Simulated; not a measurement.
# InAs, 2 atoms: a single-point run on a GPU

Aim: a converged self-consistent solution for InAs in a cell of 2 atoms, and what it costs in time.

Program: an electronic-structure code early development. Level of theory: run time, single point, HSE06, NC. These are calculated values, not measurements.

## 1. The structure to begin with

The structure is cubic, space group F-43m (No. 216). The conventional cell has a = 6.058 Å, b = 6.058 Å, c = 6.058 Å, α = 90.00°, β = 90.00°, γ = 90.00°. Around In (site symmetry -43m) lie 4 As at 2.62 Å. As (site symmetry -43m) has 4 In at 2.62 Å as nearest neighbours.

As a file:

```cif
data_structure
_symmetry_space_group_name_H-M 'P 1'
_symmetry_Int_Tables_number 1
_cell_length_a 4.2837
_cell_length_b 4.2837
_cell_length_c 4.2837
_cell_angle_alpha 60.000
_cell_angle_beta 60.000
_cell_angle_gamma 60.000
_cell_volume 55.58
loop_
_atom_site_label
_atom_site_type_symbol
_atom_site_fract_x
_atom_site_fract_y
_atom_site_fract_z
_atom_site_occupancy
In1 In 0.00000 0.00000 0.00000 1
As1 As 0.25000 0.25000 0.25000 1
```

## 2. The calculation

Input file input.yaml:

```yaml
accuracy: medium
crystal:
  lattice:
    - [0.0000000000, 3.0290000000, 3.0290000000]
    - [3.0290000000, 0.0000000000, 3.0290000000]
    - [3.0290000000, 3.0290000000, 0.0000000000]
  atoms:
    - { symbol: In, position: [0.000000000000, 0.000000000000, 0.000000000000] }
    - { symbol: As, position: [0.250000000000, 0.250000000000, 0.250000000000] }
kpoints:
  mp_grid: { grid: [4, 4, 4] }
hamiltonian:
  xc: hse06
  pseudopotentials: { kind: nc, root: pseudopotentials }
scf:
  occupations: { method: fixed }
  n_bands: 30
  convergence: { dr2_threshold: 1.0e-11 eV }
  exx: { energy_threshold: 1.0e-10 eV }
output:
  optics: {}
```

Launch:

```console
$ dft run input --backend cuda --devices 1 --threads 8 --events-out ev
```

Output is read from the event file ev (JSON lines; wall_s counts from the launch). This is an excerpt: events on set-up of hardware, phases and memory, routine notices, empty fields, the tables of k points, levels and occupations and some bookkeeping fields are left out, and numbers are rounded. The stream was stored slimmed: long arrays are kept only as their count, sum of squares and largest size, and of events that repeat many times not all were kept.

ev, shortened:

```text
{"event":"step_started","wall_s":0.027,"data":{"kind":"scf"}}
{"event":"scf_started","wall_s":0.386,"data":{"index":0,"role":"warmup_semilocal_functional"}}
{"event":"scf_iter","wall_s":0.829,"data":{"iter":1,"output_side_evaluated":false,"harris_foulkes_ev":-4694.271766,"e_count_term_ev":0.0,"delta":0.03036,"dr2_ev":0.408446,"dr2_onsite_gated":false,"dr2_pauli_tau_gated":false,"ethr_ev":0.001452,"mixer_reset":false}}
[...]
{"event":"scf_started","wall_s":1.520,"data":{"index":1,"role":"production"}}
[...]
{"event":"hybrid_cycle","wall_s":2.795,"data":{"n":1,"exchange_loop_cycle":1,"n_ace_builds":2,"fock_grid_precision":"f64","dexx_ev":0.01545,"tail_in_hand":false,"trace_gap_ev":0.0,"free_energy_ev":-4584.616301,"orbital_symmetrization_band_energy_change_ev":3.362e-07}}
{"event":"scf_started","wall_s":2.796,"data":{"index":2,"role":"production"}}
[...]
{"event":"scf_started","wall_s":3.570,"data":{"index":3,"role":"production"}}
[...]
{"event":"scf_started","wall_s":4.225,"data":{"index":4,"role":"production"}}
[...]
{"event":"scf_started","wall_s":4.815,"data":{"index":5,"role":"production"}}
[...]
{"event":"scf_started","wall_s":5.318,"data":{"index":6,"role":"production"}}
[...]
{"event":"exchange_sweep/point","wall_s":7.221,"data":{"swept":0,"total":8,"swept_on_device":0}}
{"event":"exchange_sweep/point","wall_s":7.672,"data":{"swept":1,"total":8,"swept_on_device":1}}
{"event":"exchange_sweep/point","wall_s":8.109,"data":{"swept":2,"total":8,"swept_on_device":2}}
{"event":"exchange_sweep/point","wall_s":8.546,"data":{"swept":3,"total":8,"swept_on_device":3}}
{"event":"exchange_sweep/point","wall_s":8.982,"data":{"swept":4,"total":8,"swept_on_device":4}}
{"event":"exchange_sweep/point","wall_s":9.418,"data":{"swept":5,"total":8,"swept_on_device":5}}
{"event":"exchange_sweep/point","wall_s":9.855,"data":{"swept":6,"total":8,"swept_on_device":6}}
{"event":"exchange_sweep/point","wall_s":10.292,"data":{"swept":7,"total":8,"swept_on_device":7}}
{"event":"exchange_sweep/point","wall_s":10.729,"data":{"swept":8,"total":8,"swept_on_device":8}}
{"event":"finished","wall_s":10.761,"data":{"n_iterations":41,"converged":true,"free_energy_ev":-4584.617517,"memory":{"peak_rss_gib":1.793762}}}
{"event":"device_alloc_peak","wall_s":10.819,"data":{"alloc_peak_gib":[6.044879]}}
{"event":"step_finished","wall_s":10.819,"data":{"kind":"scf"}}
```

Run time: 12 s. Hardware: 1 × NVIDIA GB300 with 8 threads of Arm Neoverse V2 (Grace), shared host; peak host memory 1.8 GiB. Peak allocation on the GPU: 6 GiB.

## 3. Read from the stream

Time by stage:

```csv
stage,seconds,share (%)
start-up,0.39,4
first SCF,1.1,10
all after it,9.3,86
```

## 4. Outcome

| quantity | value |
| --- | --- |
| free energy | -4584.6175 eV (-2292.3088 eV/atom) |
| electrons solved for | 28 |
| SCF passes in all | 41 |
| cycles of the exchange loop | 6 |
| wall time | 12 s (1 × NVIDIA GB300 with 8 threads of Arm Neoverse V2 (Grace), shared host) |

Of the time up to the last event, 86 % went to the work after the first SCF. The k sampling stands for a supercell only 14 Å thick at its thinnest, so the values belong to these settings.
